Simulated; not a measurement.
# LaBe: one candidate of a structure search, part 2 of 2

Where does this trial cell of LaBe go when cell and atoms are let free?

DFT PBE, scalar-relativistic, plane waves, PAW.

**5. Final relaxation**

The end of the coarse run is made exact in the group found at a tolerance of 0.06 Å and reduced to its primitive cell.

Contents of input.yaml:

```yaml
crystal:
  lattice:
    - [3.5880634232, 0.0, 0.0]
    - [0.0, 3.5880634232, 0.0]
    - [0.0, 0.0, 3.5880634232]
  atoms:
    - { symbol: La, position: [0.5, 0.5, 0.5] }
    - { symbol: Be, position: [0.0, 0.0, 0.0] }
basis:
  ecutwfc: 420
kpoints:
  mp_grid: { grid: [16, 16, 16] }
hamiltonian:
  xc: pbe
scf:
  occupations: { method: gaussian, width: 0.1 }
output:
  forces: true
  stress: true
  eigenvalues: true
  write_density: true
  write_potential: true
  elf: true
  volumetric_format: npy
relax:
  adjacent_minimum: "off"
  f_tol: 0.01
  max_steps: 80
  cell: { stress_tol: 0.05 }
```

Started as:

```sh
dft run input.yaml --threads 1 --pin off --max-ram 2560MiB --backend cpu --events-out ev --progress --plain --runs-dir out
```

The log of the run, cut to the lines that bear on the results:

```text
Warning: RAYON_NUM_THREADS=1 ignored (pool sized by the plan → 1); use --threads N
[...]
Pseudopotentials: kind: paw
Pseudopotential: La, paw, valence charge 11, recommended cutoff 420 eV (normal), La.paw
Pseudopotential: Be, paw, valence charge 2, recommended cutoff 420 eV (normal), Be.paw
Functional definition: PBE
[...]
Crystal: 2 atoms, lattice volume = 46.193 Å³
Basis set: ecut = 420 eV, 895 PW (Γ), exchange–correlation on 48×48×48 points (8 copies of the dense FFT grid, shifted against one another)
Bands: 11, of which v1, the nominal top of the filled ones, is band 7 counted from 1 (6 counted from 0)
Symmetry: 48 space group operations
Space group: Pm-3m (ITA 221), of the structure as read, at distance tolerance 3.6e-5 Å
k-points: 165 of 4096
[...]
SCF iter   1: F=—  HF=-6342.380271 eV  |F-HF|=—  |Δ(HF+E_count)|=         —  Δρ=1.47e-3  dr2=6.83e-4  ethr=1.77e-3  ⟨swp⟩=4.3  Hψ=9820  notcnv=0
[...]
--- Stress (GPa, compression-positive) ---
       -0.003139       0.000000      -0.000000
        0.000000      -0.003139      -0.000000
        0.000000      -0.000000      -0.003139
  P = ⅓ Tr σ = -0.0031 GPa (-0.031 kbar)
--- Band table (eV; the first three rows and the last of 165) ---
  k-point 0: bands = ["-22.7055", "-5.9258", "-5.9258", "-5.9258", "4.6843", "9.2564", "9.2564", "11.6883", "11.6883", "11.6883", "12.0008"]
[...]
--- Relaxed structure (3 steps of the walk, 3 accepted, 1 SCFs on fresh bases) ---
  F+E_penalty+E_count = -6342.38043432 eV   max|allowed force component| = 1.865e-30 eV/Å   (the final SCF, on the basis selected at the relaxed cell)
  cell:  # Å, volume = 46.6046 Å³
    - [3.598678073906882, -2.5679065925163143e-34, -6.419766481290786e-35]
    - [1.2839532962581572e-34, 3.598678073906882, 3.209883240645393e-35]
    - [1.2839532962581572e-34, 3.209883240645393e-35, 3.598678073906882]
  atoms:
    - { symbol: La, position: [0.5, 0.5, 0.5] }
    - { symbol: Be, position: [1.2580319171547785e-36, 2.795626482614766e-37, 2.795626482563914e-37] }
```

Wall time 19 s (1 thread of Arm Neoverse V2, shared host); peak memory 0.39 GiB.

Step by step:

```
step  E - E(step 1) (eV/cell)  largest force component (eV/Å)  pressure (GPa)  volume (Å³)
   1                   0.0000                          0.0000            0.43        46.19
   2                  -0.0002                          0.0000           -0.32        46.92
   3                  -0.0005                          0.0000            0.00        46.60
   4                  -0.0005                          0.0000            0.00        46.60
```

Step 1 is the start. Step 4 repeats the geometry before it on a plane-wave basis chosen anew for that cell, so its energy need not be comparable with the rows above.

|  | before | after | change |
| --- | --- | --- | --- |
| a (Å) | 3.588 | 3.599 | +0.3 % |
| b (Å) | 3.588 | 3.599 | +0.3 % |
| c (Å) | 3.588 | 3.599 | +0.3 % |
| volume (Å³/atom) | 23.10 | 23.30 | +0.9 % |
| shortest distance (Å) | 3.107 | 3.117 | +0.3 % |
| space group (0.01 Å) | Pm-3m | Pm-3m | same |

Forces and stress were held to the start's 48 operations: a distortion of lower symmetry was not tested.

Density in a lattice plane of the grid's cell (edges 3.60 and 3.60 Å, at 0.000 of the third edge), which holds Be.

Ten even steps from ' ' (0.04 e/Å³) to '@' (0.20 e/Å³):
```
..--++%%@@@@%%##**++++======++++**##%%@@@@%%++--
++**##@@@@@@%%##**++==========++**##%%@@@@@@##**
%%@@@@@@@@%%##**++++==========++++**##%%@@@@@@@@
@@@@@@@@%%##****++====------====++****##%%@@@@@@
@@@@%%%%##****++====----------====++****##%%%%@@
######****++++====--------------====++++****####
******++++======------------------======++++****
++++++======--------------------------======++++
==========------------::::::------------========
==========----------::::::::::----------========
==========------------::::::------------========
++++++======--------------------------======++++
******++++======------------------======++++****
######****++++====--------------====++++****####
@@@@%%%%##****++====----------====++****##%%%%@@
@@@@@@@@%%##****++====------====++****##%%@@@@@@
%%@@@@@@@@%%##**++++==========++++**##%%@@@@@@@@
++**##@@@@@@%%##**++==========++**##%%@@@@@@##**
..--++%%@@@@%%##**++++======++++**##%%@@@@%%++--
  ..==##@@@@@@%%**++++======++++**%%@@@@@@##==..
```
Columns run along the first of these edges and rows up along the second, over one cell in 24 and 20 even steps from the bottom left corner. Atoms in the plane (fractional): Be at (0.00, 0.00).

ELF in the same plane.

Ten even steps from '0' (0.00) to '9' (0.76):
```
000147999998889999974100
001368999888888899986310
334678888776667788887643
677888877655555677888877
999988765443334456788999
999987654322222345678999
999876542211111224567899
998875432111111123457889
998765321110001112356789
988764321100000112346788
998765321110001112356789
998875432111111123457889
999876542211111224567899
999987654322222345678999
999988765443334456788999
677888877655555677888877
334678888776667788887643
001368999888888899986310
000147999998889999974100
000147999999999999974100
```
Columns run along the first of these edges and rows up along the second, over one cell in 24 and 20 even steps from the bottom left corner. Atoms in the plane (fractional): Be at (0.00, 0.00).

Both are smooth fields of the valence electrons: close to the nuclei they are not physical.

Outside the cores ELF peaks at 0.76 beside Be, off the lines to its neighbours, 1.2 Å from Be.

**6. Variant: symmetry.detect false, ecutwfc 18.4 Ry, ecutrho_ratio 9**

Contents of input.yaml:

```yaml
crystal:
  lattice:
    - [3.5986780739, 0.0, 0.0]
    - [0.0, 3.5986780739, 0.0]
    - [0.0, 0.0, 3.5986780739]
  atoms:
    - { symbol: La, position: [0.5, 0.5, 0.5] }
    - { symbol: Be, position: [0.0, 0.0, 0.0] }
  symmetry: { detect: false }
basis:
  ecutwfc: "18.4 Ry"
  ecutrho_ratio: 9
kpoints:
  mp_grid: { grid: [16, 16, 16] }
hamiltonian:
  xc: pbe
scf:
  occupations: { method: gaussian, width: 0.1 }
output:
  forces: true
  eigenvalues: true
  stress: true
```

Started as:

```sh
dft run input.yaml --threads 1 --pin off --max-ram 2560MiB --backend cpu --events-out ev --progress --plain --runs-dir out
```

The log of the run, cut to the lines that bear on the results:

```text
Warning: basis.ecutwfc = 250.34475346308957 eV is below the records' recommended 420 eV, and the density's cutoff is lower with it unless basis.ecutrho_ratio is high enough to keep the records' density cutoff: compare with a run at a higher cutoff
Warning: RAYON_NUM_THREADS=1 ignored (pool sized by the plan → 1); use --threads N
[...]
Pseudopotentials: kind: paw
Pseudopotential: La, paw, valence charge 11, recommended cutoff 420 eV (normal), La.paw
Pseudopotential: Be, paw, valence charge 2, recommended cutoff 420 eV (normal), Be.paw
Functional definition: PBE
[...]
Crystal: 2 atoms, lattice volume = 46.605 Å³
Basis set: ecut = 250.34475346308957 eV, 437 PW (Γ), exchange–correlation on 60×60×60 points (8 copies of the dense FFT grid, shifted against one another)
Bands: 11, of which v1, the nominal top of the filled ones, is band 7 counted from 1 (6 counted from 0)
Symmetry: 1 space group operations
k-points: 2052 of 4096 (time reversal used)
[...]
SCF iter   1: F=—  HF=-6342.124754 eV  |F-HF|=—  |Δ(HF+E_count)|=         —  Δρ=4.96e-3  dr2=2.25e-3  ethr=1.77e-3  ⟨swp⟩=4.2  Hψ=119580  notcnv=0
[...]
SCF iter   6: F=-6342.127271 eV  HF=-6342.127271 eV  |F-HF|=1.62e-9  |Δ(HF+E_count)|=   4.32e-9  Δρ=2.27e-6  dr2=3.19e-9  ethr=2.69e-10  ⟨swp⟩=2.2  Hψ=73284  notcnv=0
[...]
SCF converged after 6 iterations
Free energy (F): -6342.127271 eV
[...]
E sigma→0 (E₀):  -6342.122985 eV
Entropy (-TS):   -0.008573 eV (-4.286 meV/atom)
Fermi energy:    9.772878 eV
[...]
--- Forces (eV/Å), atoms counted from 1 ---
  atom   1  La     0.00000006    -0.00000001     0.00000003
  atom   2  Be    -0.00000004     0.00000001    -0.00000002
[...]
--- Stress (GPa, compression-positive) ---
        0.163095      -0.000000      -0.000000
       -0.000000       0.163124      -0.000000
       -0.000000      -0.000000       0.163111
  P = ⅓ Tr σ = 0.1631 GPa (1.631 kbar)
--- Band table (eV; the first three rows and the last of 2052) ---
  k-point 0: bands = ["-22.7571", "-5.9528", "-5.9528", "-5.9528", "4.6865", "9.2502", "9.2502", "11.7692", "11.7692", "11.7692", "12.0684"]
[...]
```

Run time: 36 s. Hardware: 1 thread of Arm Neoverse V2, shared host; peak memory 0.97 GiB.

```csv
run,ending,energy change,pressure (GPa),gap (eV),force (eV/Å),cycles,time
step 5,converged,0,0.0,0.00,0.00,-,19 s
variant,converged,+126.6 meV/atom,0.2,0.00,0.00,6,36 s
```

Changing the use of symmetry, cutoff and numerical grids moves the energy by +126.6 meV/atom. The log warns that the cutoff is under what these potentials recommend, so the shift holds truncation error. The variant is not converged in its settings.

**7. Summary of results**

What follows sums up all 2 parts. Changes of volume or cell count from the first structure of part 1.

| quantity | value |
| --- | --- |
| symmetry at the end (tolerance 0.05 Å) | space group Pm-3m (No. 221) |
| conventional cell | a = 3.599 Å, b = 3.599 Å, c = 3.599 Å, α = 90.00°, β = 90.00°, γ = 90.00° |
| volume | 23.30 Å³/atom |
| energy over the elements | +0.24 eV/atom |
| gap on the mesh | none (metal) |

**Reading.** The symmetry goes from space group P4/mmm (No. 123) to space group Pm-3m (No. 221), and the volume per atom grows by 60.4 % from the first guess. The formation energy is positive, so the separate elements lie lower. No finished test with a distortion of lower symmetry is shown, so the end may be a saddle point. Spin-orbit coupling is left out for La.
